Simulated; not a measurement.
# SrFeO3: further runs on a relaxed guess, part 3 of 4

The task, for SrFeO3: see whether it has a gap, which orbitals make up the states near it and how charge is shared, tighten the relaxation and compute its phonons.

DFT PBE, scalar-relativistic, plane waves, PAW. Earlier steps stand in the parts before.

## Step 6: Changing settings: xc rpbe, ecutwfc left out

File input.yaml:

```yaml
crystal:
  lattice:
    - [3.8424210753, 0.0, 0.0]
    - [0.0, 3.8424210753, 0.0]
    - [0.0, 0.0, 3.8424210753]
  atoms:
    - { symbol: Sr, position: [0.0, 0.0, 0.0] }
    - { symbol: Fe, position: [0.5, 0.5, 0.5], spin: 2.95 }
    - { symbol: O, position: [0.5, 0.0, 0.5], spin: 0.17 }
    - { symbol: O, position: [0.5, 0.5, 0.0], spin: 0.17 }
    - { symbol: O, position: [0.0, 0.5, 0.5], spin: 0.17 }
kpoints:
  mp_grid: { grid: [10, 10, 10] }
hamiltonian:
  xc: rpbe
scf:
  occupations: { method: gaussian, width: 0.2 }
output:
  forces: true
  eigenvalues: true
  stress: true
magnetization:
  spin_polarized: true
```

Command:

```bash
$ dft run input.yaml --threads 1 --pin off --max-ram 2560MiB --backend cpu --events-out ev --progress --plain --runs-dir out
```

The program printed:

```text
Warning: RAYON_NUM_THREADS=1 ignored (pool sized by the plan → 1); use --threads N
Engine: dft, aarch64-unknown-linux-gnu
Pseudopotentials: kind: paw
Pseudopotential: Sr, paw, valence charge 10, recommended cutoff 420 eV (normal), Sr.paw
Pseudopotential: Fe, paw, valence charge 16, recommended cutoff 420 eV (normal), Fe.paw
Pseudopotential: O, paw, valence charge 6, recommended cutoff 420 eV (normal), O.paw
Functional definition: RPBE
  parameter kappa = 0.804
  parameter beta = 0.06672455060314922
  exchange = rpbe_x(kappa = kappa, mu = beta*pi^2/3)
  correlation = pbe_c(beta = beta)
Crystal: 5 atoms, lattice volume = 56.730 Å³
Basis set: ecut = 420 eV, 1141 PW (Γ), exchange–correlation on 54×54×54 points (8 copies of the dense FFT grid, shifted against one another)
Bands: 29, of which v1, the nominal top of the filled ones, is band 22 counted from 1 (21 counted from 0)
Symmetry: 48 space group operations
Space group: Pm-3m (ITA 221), of the structure as read, at distance tolerance 3.8e-5 Å
Magnetic group: BNS 221.92 (UNI 1594), of the structure as read, at distance tolerance 3.8e-5 Å
k-points: 56 of 1000
Non-local potential: Sr, projectors of the file, l = 0: 3, l = 1: 2, l = 2: 2
Non-local potential: Fe, projectors of the file, l = 0: 3, l = 1: 2, l = 2: 3, l = 3: 1
Non-local potential: O, projectors of the file, l = 0: 2, l = 1: 2, l = 2: 1
PAW form: soft (Blöchl's): semilocal exchange-correlation on the pseudo side does not see the compensation charge
PAW frozen core: Sr, regenerated for the run's functional, and the local potential with it (the file was generated under x = pbe(κ = 0.804, μ = 0.2195149727645171), c = pbe(β = 0.06672455060314922))
PAW frozen core: Fe, regenerated for the run's functional, and the local potential with it (the file was generated under x = pbe(κ = 0.804, μ = 0.2195149727645171), c = pbe(β = 0.06672455060314922))
PAW frozen core: O, regenerated for the run's functional, and the local potential with it (the file was generated under x = pbe(κ = 0.804, μ = 0.2195149727645171), c = pbe(β = 0.06672455060314922))
PAW one-centre angular grid: Sr, 110 points (default); XC on 64 Gauss nodes
PAW one-centre angular grid: Fe, 590 points (default); XC on 64 Gauss nodes
PAW one-centre angular grid: O, 110 points (default); XC on 64 Gauss nodes
Initial density: superposition of atomic densities (chi_scale 0.1, normalization cell, long waves kept (reshape's long-wave potential 0.00 eV rms))
Starting moments: Σ|m| = 3.46 μB on 4 of 5 sites
Initial wavefunctions: pseudopotential atomic-orbital guess
Functional: x = rpbe, c = pbe(β = 0.06672455060314922)
SCF iter   1: F=—  HF=-9742.525865 eV  |F-HF|=—  |Δ(HF+E_count)|=         —  Δρ=5.59e-2 (↑5.59e-2 ↓4.14e-2)  dr2=4.08e0  dr2_m=2.22e-1  M=3.402 μB ∫|m|=3.435 μB  β_m=0.30  ethr=3.10e-3  ⟨swp⟩=6.7  Hψ=15670  notcnv=0
Mixer restart at iter 1: flushing history
preconditioner: auto → Kerker (q_TF=auto, 2.615 Å⁻¹)  [metal: Δε(μ)=0.018 eV  Ē_g=12.405 eV  σ=0.200 eV  W_gap=0.05  n_scr=18 (ndim 8)  ℏωp=28.7 eV  f_vac=0.000  D(μ)=1.48/eV (n_scr^D=6)]
spin=Collinear: Kerker preconditioning applied to the charge; magnetization (m = ρ↑ − ρ↓) channel mixes plain (no charge-response kernel on spin).
SCF iter   2: F=—  HF=-9742.989828 eV  |F-HF|=—  |Δ(HF+E_count)|=   4.64e-1  Δρ=3.11e-2 (↑3.11e-2 ↓2.50e-2)  dr2=1.31e0  dr2_m=1.43e-1  M=3.414 μB ∫|m|=3.460 μB  β_m=0.44  ethr=3.10e-3  ⟨swp⟩=2.9  Hψ=6480  notcnv=0  defer=117
SCF iter   3: F=—  HF=-9745.035827 eV  |F-HF|=—  |Δ(HF+E_count)|=    2.05e0  Δρ=1.64e-2 (↑1.54e-2 ↓1.64e-2)  dr2=3.89e-1  dr2_m=5.49e-2  M=3.452 μB ∫|m|=3.517 μB  β_m=0.72  ethr=2.97e-3  ⟨swp⟩=3.2  Hψ=5576  notcnv=0  defer=122
SCF iter   4: F=—  HF=-9746.173273 eV  |F-HF|=—  |Δ(HF+E_count)|=    1.14e0  Δρ=1.26e-2 (↑6.68e-3 ↓1.26e-2)  dr2=2.02e-1  dr2_m=6.06e-3  M=3.486 μB ∫|m|=3.573 μB  β_m=0.68  ethr=8.85e-4  ⟨swp⟩=2.1  Hψ=6072  notcnv=0  defer=128
SCF iter   5: F=—  HF=-9746.131842 eV  |F-HF|=—  |Δ(HF+E_count)|=   4.14e-2  Δρ=3.09e-3 (↑3.09e-3 ↓2.38e-3)  dr2=1.01e-2  dr2_m=5.21e-4  M=3.498 μB ∫|m|=3.590 μB  β_m=0.84  ethr=4.59e-4  ⟨swp⟩=2.4  Hψ=6118  notcnv=0  defer=125
SCF iter   6: F=—  HF=-9746.148580 eV  |F-HF|=—  |Δ(HF+E_count)|=   1.67e-2  Δρ=3.82e-3 (↑9.31e-4 ↓3.82e-3)  dr2=9.08e-3  dr2_m=1.29e-3  M=3.492 μB ∫|m|=3.581 μB  β_m=0.92  ethr=2.30e-5  ⟨swp⟩=2.2  Hψ=5570  notcnv=0  defer=147
SCF iter   7: F=—  HF=-9746.150608 eV  |F-HF|=—  |Δ(HF+E_count)|=   2.03e-3  Δρ=6.79e-4 (↑3.87e-4 ↓6.79e-4)  dr2=5.21e-4  dr2_m=2.55e-5  M=3.488 μB ∫|m|=3.576 μB  β_m=0.96  ethr=2.06e-5  ⟨swp⟩=2.1  Hψ=4432  notcnv=0  defer=143
SCF iter   8: F=—  HF=-9746.150876 eV  |F-HF|=—  |Δ(HF+E_count)|=   2.68e-4  Δρ=1.05e-4 (↑1.05e-4 ↓8.05e-5)  dr2=1.28e-5  dr2_m=1.07e-6  M=3.487 μB ∫|m|=3.575 μB  β_m=0.98  ethr=1.18e-6  ⟨swp⟩=2.0  Hψ=5630  notcnv=0  defer=150
SCF iter   9: F=—  HF=-9746.151306 eV  |F-HF|=—  |Δ(HF+E_count)|=   4.30e-4  Δρ=4.65e-5 (↑2.23e-5 ↓4.65e-5)  dr2=1.76e-6  dr2_m=1.82e-7  M=3.487 μB ∫|m|=3.575 μB  β_m=0.99  ethr=2.92e-8  ⟨swp⟩=2.1  Hψ=5573  notcnv=0  defer=150
SCF iter  10: F=—  HF=-9746.151307 eV  |F-HF|=—  |Δ(HF+E_count)|=   1.08e-6  Δρ=8.32e-6 (↑8.32e-6 ↓7.35e-6)  dr2=1.25e-7  dr2_m=6.39e-10  M=3.487 μB ∫|m|=3.575 μB  β_m=0.99  ethr=4.01e-9  ⟨swp⟩=2.2  Hψ=4928  notcnv=0  defer=150
SCF iter  11: F=-9746.151307 eV  HF=-9746.151307 eV  |F-HF|=2.41e-8  |Δ(HF+E_count)|=   4.58e-8  Δρ=4.69e-6 (↑4.09e-6 ↓4.69e-6)  dr2=3.93e-8  dr2_m=1.22e-10  M=3.487 μB ∫|m|=3.575 μB  ethr=2.27e-10  ⟨swp⟩=8.3  Hψ=14204  notcnv=0
SCF 1 converged in 11 iterations: F = -9746.151307 eV  dr2 = 3.93e-8
the search or the solves at the SCF's close seem to have found levels that the self-consistency loop had missed (the run counts 2). By its estimate they hold under 1e-12 electrons; where the run keeps them, the occupations were computed again with them
SCF converged after 11 iterations
Magnetization: 3.4872 μB (23.7436 up, 20.2564 down)
Absolute magnetization: 3.5810 μB (∫|ρ↑−ρ↓|, with the PAW one-centre terms)
Spin contamination: 0.0563 ħ² per cell (⟨S²⟩ above its minimum at these occupations)
Per-site moments (μB) at R_I (Å): [(0.008604583680135088, 1.1207633243889785), (2.7174294688988154, 0.7924993467806251), (0.1491605338427474, 0.7924993467806251), (0.14916053384274755, 0.7924993467806251), (0.14916053384274805, 0.7924993467806251)]
Free energy (F): -9746.151307 eV
Harris-Foulkes:  -9746.151307 eV  (|F-HF|=2.41e-8)
Internal energy: -9746.136544 eV  (E = F + TS)
E sigma→0 (E₀):  -9746.143926 eV
Entropy (-TS):   -0.014763 eV (-2.953 meV/atom)
Fermi energy:    11.081149 eV
--- Per-component energies (eV) ---
  E_band       = -353.398324
  E_kinetic    = 1115.646425
  E_local      = -4365.262277  (includes V_loc(G=0)·N_el)
  E_nonlocal   = 559.192794
  E_hartree    = 1684.740587
  E_xc         = -514.923276
  E_vxc        = -597.771112  (∫ρ·V_xc dr)
  E_paw        = -4545.432071  (= ΣΔE_a)
  E_vpaw       = -434.685106  (= ΣTr[D̂ρ^β])
  E_aug_tail   = 0.008698  (compensation charges beyond the density's cutoff)
  E_ewald      = -3679.929722
  E_core_change = -0.177702  (= ΣΔE_core)
  E_smearing   = -0.014763  (= −TS)
  E_closure    = 0.000000  (closes the sum)
  Σ components = -9746.151307   (vs F -9746.151307, Δ=0.00e0)
--- Forces (eV/Å), atoms counted from 1 ---
  atom   1  Sr     0.00000000    -0.00000000    -0.00000000
  atom   2  Fe    -0.00000000     0.00000000     0.00000000
  atom   3  O     -0.00000000    -0.00000000     0.00000000
  atom   4  O     -0.00000000    -0.00000000    -0.00000000
  atom   5  O      0.00000000    -0.00000000     0.00000000
  max |Σ_I F_I| component: 8.68e-30 eV/Å
--- Stress (GPa, compression-positive) ---
        5.142485       0.000000       0.000000
        0.000000       5.142485      -0.000000
        0.000000      -0.000000       5.142485
  P = ⅓ Tr σ = 5.1425 GPa (51.425 kbar)
--- Band table (eV; the first three rows and the last of 112) ---
  k-point 0 ↑: bands = ["-79.3428", "-45.2540", "-45.2540", "-45.2540", "-22.0432", "-7.8284", "-6.3666", "-6.3666", "-4.0479", "-4.0479", "-4.0479", "6.4790", "6.4790", "6.4790", "7.3277", "7.3277", "7.3277", "8.8105", "8.8105", "9.0314", "9.0314", "9.0314", "9.7915", "9.7915", "9.7915", "16.2314", "16.2314", "17.2136", "18.8215"]
  k-point 1 ↑: bands = ["-79.3428", "-45.2542", "-45.2540", "-45.2540", "-22.0404", "-7.8218", "-6.4051", "-6.3627", "-4.0415", "-4.0415", "-3.9862", "6.2070", "6.4623", "6.4623", "7.2452", "7.2452", "7.3300", "8.6811", "8.8085", "8.9495", "9.0918", "9.0918", "9.7947", "9.7947", "10.0550", "16.4011", "16.4080", "17.4507", "18.8364"]
  k-point 2 ↑: bands = ["-79.3428", "-45.2546", "-45.2540", "-45.2540", "-22.0330", "-7.8127", "-6.4829", "-6.3525", "-4.0245", "-4.0245", "-3.8384", "5.6226", "6.4224", "6.4224", "7.0480", "7.0480", "7.3359", "8.3859", "8.7272", "8.8230", "9.2052", "9.2052", "9.8275", "9.8275", "10.5853", "16.8685", "16.8729", "18.1084", "18.8761"]
  k-point 55 ↓: bands = ["-75.8488", "-41.8331", "-41.8331", "-41.8331", "-21.9586", "-6.2428", "-6.2428", "-6.2428", "-4.3257", "-4.3257", "-4.3257", "4.2313", "5.8203", "5.8203", "6.7460", "6.7460", "6.7460", "10.6107", "10.6107", "10.6107", "12.4558", "12.4558", "12.4558", "15.4506", "15.4506", "17.8229", "17.8229", "17.8229", "20.6683"]
```

It took 20 s on 1 thread of Arm Neoverse V1, shared host; peak memory 0.43 GiB.

```
    run     ending   energy change  pressure (GPa)  gap (eV)  abs. moment (μB)  force (eV/Å)  cycles  time
 step 5  converged               -             0.0      0.00              3.56          0.00       -  63 s
variant  converged  not comparable             5.1      0.00              3.58          0.00      11  20 s
```

A change of functional puts the total energy on another scale; the pressure goes from 0.0 to 5.1 GPa. At this fixed cell a higher pressure means that this functional prefers a larger volume than the reference.

## Step 7: Phonon dispersion

File input.yaml:

```yaml
crystal:
  lattice:
    - [3.8424210753, 0.0, 0.0]
    - [0.0, 3.8424210753, 0.0]
    - [0.0, 0.0, 3.8424210753]
  atoms:
    - { symbol: Sr, position: [0.0, 0.0, 0.0] }
    - { symbol: Fe, position: [0.5, 0.5, 0.5], spin: 2.96 }
    - { symbol: O, position: [0.5, 0.0, 0.5], spin: 0.17 }
    - { symbol: O, position: [0.5, 0.5, 0.0], spin: 0.17 }
    - { symbol: O, position: [0.0, 0.5, 0.5], spin: 0.17 }
basis:
  ecutwfc: 420
kpoints:
  mp_grid: { grid: [10, 10, 10] }
hamiltonian:
  xc: pbe
scf:
  occupations: { method: gaussian, width: 0.2 }
output:
  eigenvalues: true
  populations: true
magnetization:
  spin_polarized: true
phonons:
  method: dfpt
  eigenvectors: true
  qmesh: [2, 2, 2]
  temperatures: { t_max: 1000, t_step: 100 }
  qpath:
    path:
      - [[0.0, 0.0, 0.0], [0.0, 0.5, 0.0], [0.5, 0.5, 0.0], [0.0, 0.0, 0.0], [0.5, 0.5, 0.5], [0.0, 0.5, 0.0]]
      - [[0.5, 0.5, 0.5], [0.5, 0.5, 0.0]]
    npoints: 8
```

Command:

```bash
$ dft run input.yaml --threads 1 --pin off --max-ram 2560MiB --backend cpu --events-out ev --progress --plain --runs-dir out
```

The program printed:

```text
Warning: RAYON_NUM_THREADS=1 ignored (pool sized by the plan → 1); use --threads N
[... 10 set-up lines as earlier in the session ...]
Crystal: 5 atoms, lattice volume = 56.730 Å³
Basis set: ecut = 420 eV, 1141 PW (Γ), exchange–correlation on 54×54×54 points (8 copies of the dense FFT grid, shifted against one another)
Bands: 29, of which v1, the nominal top of the filled ones, is band 22 counted from 1 (21 counted from 0)
[... 2 set-up lines as earlier in the session ...]
Magnetic group: BNS 221.92 (UNI 1594), of the structure as read, at distance tolerance 3.8e-5 Å
k-points: 56 of 1000
[... 8 set-up lines as earlier in the session ...]
Starting moments: Σ|m| = 3.47 μB on 4 of 5 sites
[... 2 set-up lines as earlier in the session ...]
SCF 1 converged in 12 iterations: F = -9729.586042 eV  dr2 = 2.35e-9
a single point of the input's cell can leave the moments in the input for a lower state (scf.lower_state_search): this run first made a single point of its cell. This run's own SCFs start from the density of the state that the single point found, with the moments in the input. The single point stayed on the moments in the input.
[... 1 set-up line as earlier in the session ...]
Stability of the state it starts from, as read at its close in the collinear treatment: not read negative (Ritz values of 1 − χ₀K, real part plus size of imaginary part, from 0.80 to 0.97, by its mixing steps under the symmetry group of the SCF that read it); its run was given moments
Starting moments: Σ|m| = 3.47 μB on 4 of 5 sites; this step starts from the density that it was given
iter 1 solved again at ethr=3.84e-6 eV; its pass at ethr=3.10e-3 eV (dr2=1.69e-3 eV) is discarded
SCF iter   1: F=—  HF=-9729.586039 eV  |F-HF|=—  |Δ(HF+E_count)|=         —  Δρ=1.85e-6 (↑1.85e-6 ↓1.30e-6)  dr2=1.45e-9  dr2_m=6.04e-10  M=3.471 μB ∫|m|=3.550 μB  β_m=0.65  ethr=3.84e-6  ⟨swp⟩=3.3  Hψ=22705  notcnv=0
eigensolver tolerance schedule: the retry pair's looser diagonalisation over-reported the residual by 1164046.49 of it (diagonalisation noise at an unbounded share of the residual, at the tolerance the schedule requests for it); recorded, not acted on — ethr = c·dr2/N_el stays at c = 1.0e-1
preconditioner: auto → none  [metal: Δε(μ)=0.143 eV  Ē_g=12.947 eV  σ=0.200 eV  W_gap=0.38  n_scr=6 (ndim 8)  ℏωp=28.7 eV  f_vac=0.001  D(μ)=0.72/eV (n_scr^D=0)]
SCF iter   2: F=—  HF=-9729.586042 eV  |F-HF|=—  |Δ(HF+E_count)|=   3.24e-6  Δρ=1.91e-6 (↑1.91e-6 ↓9.82e-7)  dr2=2.63e-9  dr2_m=3.25e-10  M=3.471 μB ∫|m|=3.550 μB  β_m=0.30  ethr=3.30e-12  ⟨swp⟩=5.1  Hψ=11707  notcnv=0
SCF iter   3: F=—  HF=-9729.586042 eV  |F-HF|=—  |Δ(HF+E_count)|=  6.28e-10  Δρ=7.36e-7 (↑7.36e-7 ↓5.33e-7)  dr2=3.11e-10  dr2_m=9.51e-11  M=3.471 μB ∫|m|=3.550 μB  β_m=0.36  ethr=3.30e-12  ⟨swp⟩=2.4  Hψ=5198  notcnv=0
SCF iter   4: F=—  HF=-9729.586042 eV  |F-HF|=—  |Δ(HF+E_count)|=  5.82e-11  Δρ=4.43e-7 (↑4.43e-7 ↓3.74e-7)  dr2=8.22e-11  dr2_m=4.88e-11  M=3.471 μB ∫|m|=3.550 μB  β_m=0.68  ethr=1.00e-12  ⟨swp⟩=1.8  Hψ=4135  notcnv=0
SCF iter   5: F=—  HF=-9729.586042 eV  |F-HF|=—  |Δ(HF+E_count)|=  1.82e-11  Δρ=2.24e-7 (↑2.06e-7 ↓2.24e-7)  dr2=2.70e-11  dr2_m=1.29e-11  M=3.471 μB ∫|m|=3.550 μB  β_m=0.69  ethr=1.00e-12  ⟨swp⟩=1.0  Hψ=3248  notcnv=0
SCF iter   6: F=—  HF=-9729.586042 eV  |F-HF|=—  |Δ(HF+E_count)|=  1.09e-11  Δρ=9.04e-8 (↑7.69e-8 ↓9.04e-8)  dr2=1.55e-12  dr2_m=2.97e-12  M=3.471 μB ∫|m|=3.550 μB  β_m=0.84  ethr=1.00e-12  ⟨swp⟩=1.0  Hψ=3248  notcnv=0
SCF iter   7: F=-9729.586042 eV  HF=-9729.586042 eV  |F-HF|=3.64e-12  |Δ(HF+E_count)|=  7.28e-12  Δρ=9.24e-8 (↑3.28e-8 ↓9.24e-8)  dr2=3.54e-12  dr2_m=1.69e-12  M=3.471 μB ∫|m|=3.550 μB  ethr=1.00e-12  ⟨swp⟩=4.2  Hψ=13219  notcnv=0
SCF 2 converged in 7 iterations: F = -9729.586042 eV  dr2 = 3.54e-12
iter 1 solved again at ethr=4.61e-6 eV; its pass at ethr=3.10e-3 eV (dr2=2.03e-3 eV) is discarded
SCF iter   1: F=—  HF=-9729.586036 eV  |F-HF|=—  |Δ(HF+E_count)|=         —  Δρ=2.62e-6 (↑1.28e-6 ↓2.62e-6)  dr2=3.84e-9  dr2_m=1.11e-9  M=3.471 μB ∫|m|=3.550 μB  β_m=0.30  ethr=4.61e-6  ⟨swp⟩=3.3  Hψ=22622  notcnv=0
eigensolver tolerance schedule: the retry pair's looser diagonalisation over-reported the residual by 528834.85 of it (diagonalisation noise at an unbounded share of the residual, at the tolerance the schedule requests for it); recorded, not acted on — ethr = c·dr2/N_el stays at c = 1.0e-1
preconditioner: auto → Kerker (q_TF=auto, 2.615 Å⁻¹)  [metal: Δε(μ)=0.143 eV  Ē_g=12.947 eV  σ=0.200 eV  W_gap=0.38  n_scr=18 (ndim 8)  ℏωp=28.7 eV  f_vac=0.001  D(μ)=0.72/eV (n_scr^D=0)]
spin=Collinear: Kerker preconditioning applied to the charge; magnetization (m = ρ↑ − ρ↓) channel mixes plain (no charge-response kernel on spin).
SCF iter   2: F=—  HF=-9729.586042 eV  |F-HF|=—  |Δ(HF+E_count)|=   5.67e-6  Δρ=1.37e-6 (↑5.86e-7 ↓1.37e-6)  dr2=1.36e-9  dr2_m=1.62e-10  M=3.471 μB ∫|m|=3.550 μB  β_m=0.25  ethr=8.73e-12  ⟨swp⟩=4.8  Hψ=10999  notcnv=0
SCF iter   3: F=—  HF=-9729.586042 eV  |F-HF|=—  |Δ(HF+E_count)|=  1.33e-10  Δρ=6.35e-7 (↑3.64e-7 ↓6.35e-7)  dr2=2.36e-10  dr2_m=5.64e-11  M=3.471 μB ∫|m|=3.550 μB  β_m=0.25  ethr=3.10e-12  ⟨swp⟩=1.3  Hψ=3319  notcnv=0
SCF iter   4: F=—  HF=-9729.586042 eV  |F-HF|=—  |Δ(HF+E_count)|=  1.64e-11  Δρ=5.20e-7 (↑2.70e-7 ↓5.20e-7)  dr2=1.48e-10  dr2_m=3.99e-11  M=3.471 μB ∫|m|=3.550 μB  β_m=0.63  ethr=1.00e-12  ⟨swp⟩=1.0  Hψ=3248  notcnv=0
SCF iter   5: F=—  HF=-9729.586042 eV  |F-HF|=—  |Δ(HF+E_count)|=  5.46e-12  Δρ=3.11e-7 (↑1.57e-7 ↓3.11e-7)  dr2=4.63e-11  dr2_m=1.78e-11  M=3.471 μB ∫|m|=3.550 μB  β_m=0.49  ethr=1.00e-12  ⟨swp⟩=1.0  Hψ=3248  notcnv=0
SCF iter   6: F=—  HF=-9729.586042 eV  |F-HF|=—  |Δ(HF+E_count)|=  1.82e-12  Δρ=2.73e-7 (↑1.20e-7 ↓2.73e-7)  dr2=4.49e-11  dr2_m=1.06e-11  M=3.471 μB ∫|m|=3.550 μB  β_m=0.74  ethr=1.00e-12  ⟨swp⟩=1.0  Hψ=3248  notcnv=0
SCF iter   7: F=—  HF=-9729.586042 eV  |F-HF|=—  |Δ(HF+E_count)|=  7.28e-12  Δρ=2.25e-7 (↑1.13e-7 ↓2.25e-7)  dr2=2.76e-11  dr2_m=8.68e-12  M=3.471 μB ∫|m|=3.550 μB  β_m=0.82  ethr=1.00e-12  ⟨swp⟩=1.0  Hψ=3248  notcnv=0
SCF iter   8: F=—  HF=-9729.586042 eV  |F-HF|=—  |Δ(HF+E_count)|=  3.64e-12  Δρ=1.92e-7 (↑9.19e-8 ↓1.92e-7)  dr2=2.07e-11  dr2_m=5.93e-12  M=3.471 μB ∫|m|=3.550 μB  β_m=0.91  ethr=1.00e-12  ⟨swp⟩=1.0  Hψ=3248  notcnv=0
SCF iter   9: F=—  HF=-9729.586042 eV  |F-HF|=—  |Δ(HF+E_count)|=    0.00e0  Δρ=1.70e-7 (↑8.29e-8 ↓1.70e-7)  dr2=1.60e-11  dr2_m=4.76e-12  M=3.471 μB ∫|m|=3.550 μB  β_m=0.56  ethr=1.00e-12  ⟨swp⟩=1.0  Hψ=3248  notcnv=0
SCF iter  10: F=-9729.586042 eV  HF=-9729.586042 eV  |F-HF|=1.82e-12  |Δ(HF+E_count)|=    0.00e0  Δρ=5.12e-9 (↑5.12e-9 ↓3.46e-9)  dr2=2.88e-14  dr2_m=6.61e-16  M=3.471 μB ∫|m|=3.550 μB  ethr=1.00e-12  ⟨swp⟩=2.0  Hψ=7867  notcnv=0
SCF 3 converged in 10 iterations: F = -9729.586042 eV  dr2 = 2.88e-14
phonons: the bands overlap, so this run is a metal and interpolates without the dipole-dipole term. If the crystal is really an insulator or semiconductor, its LO-TO splitting is missing
NSCF: frozen V_eff on 56 k-points
WARN: eigensolver did not converge (σ=↑ k=6): 1 band(s) unlocked after 20 sweeps at ethr=2.01e-12 eV (storage-precision floor; scheduled 1.00e-12 eV) (lowest unlocked band 28, counted from 0; max residual 4.99e-6 eV among the unlocked bands, 4.99e-6 eV over every band; other slots of this pass that fall short are told together in one closing line; warning suppressed until the next SCF loop or pass starts)
NSCF: frozen V_eff on 216 k-points
DFPT response loops at q = (0, 0, 0) (fractional): preconditioner auto → Kerker (q_TF=auto, 2.615 Å⁻¹) (partly filled bands, converged f_vac=0.001); β = 1.00, the filter's whole step (`scf.mixing.beta` (0.30) is not read by the response loops under this deck's `scf.mixing.preconditioner`; to damp them name `kerker` or `kerker_dos`, under which they read `scf.mixing.beta`, and type it under 1.00, their step now; both keys bind the ground state too); Broyden in place of MSR1
NSCF: frozen V_eff on 432 k-points
DFPT response loops at q = (0, 0, -0.5) (fractional): mixed as the last ones told, above
NSCF: frozen V_eff on 432 k-points
DFPT response loops at q = (0, -0.5, -0.5) (fractional): mixed as the last ones told, above
NSCF: frozen V_eff on 432 k-points
DFPT response loops at q = (-0.5, -0.5, -0.5) (fractional): mixed as the last ones told, above
```

It took 34 min on 1 thread of Arm Neoverse V1, shared host.

The run hit its time limit, so its numbers aren't used.

(Continued in part 4 of 4.)
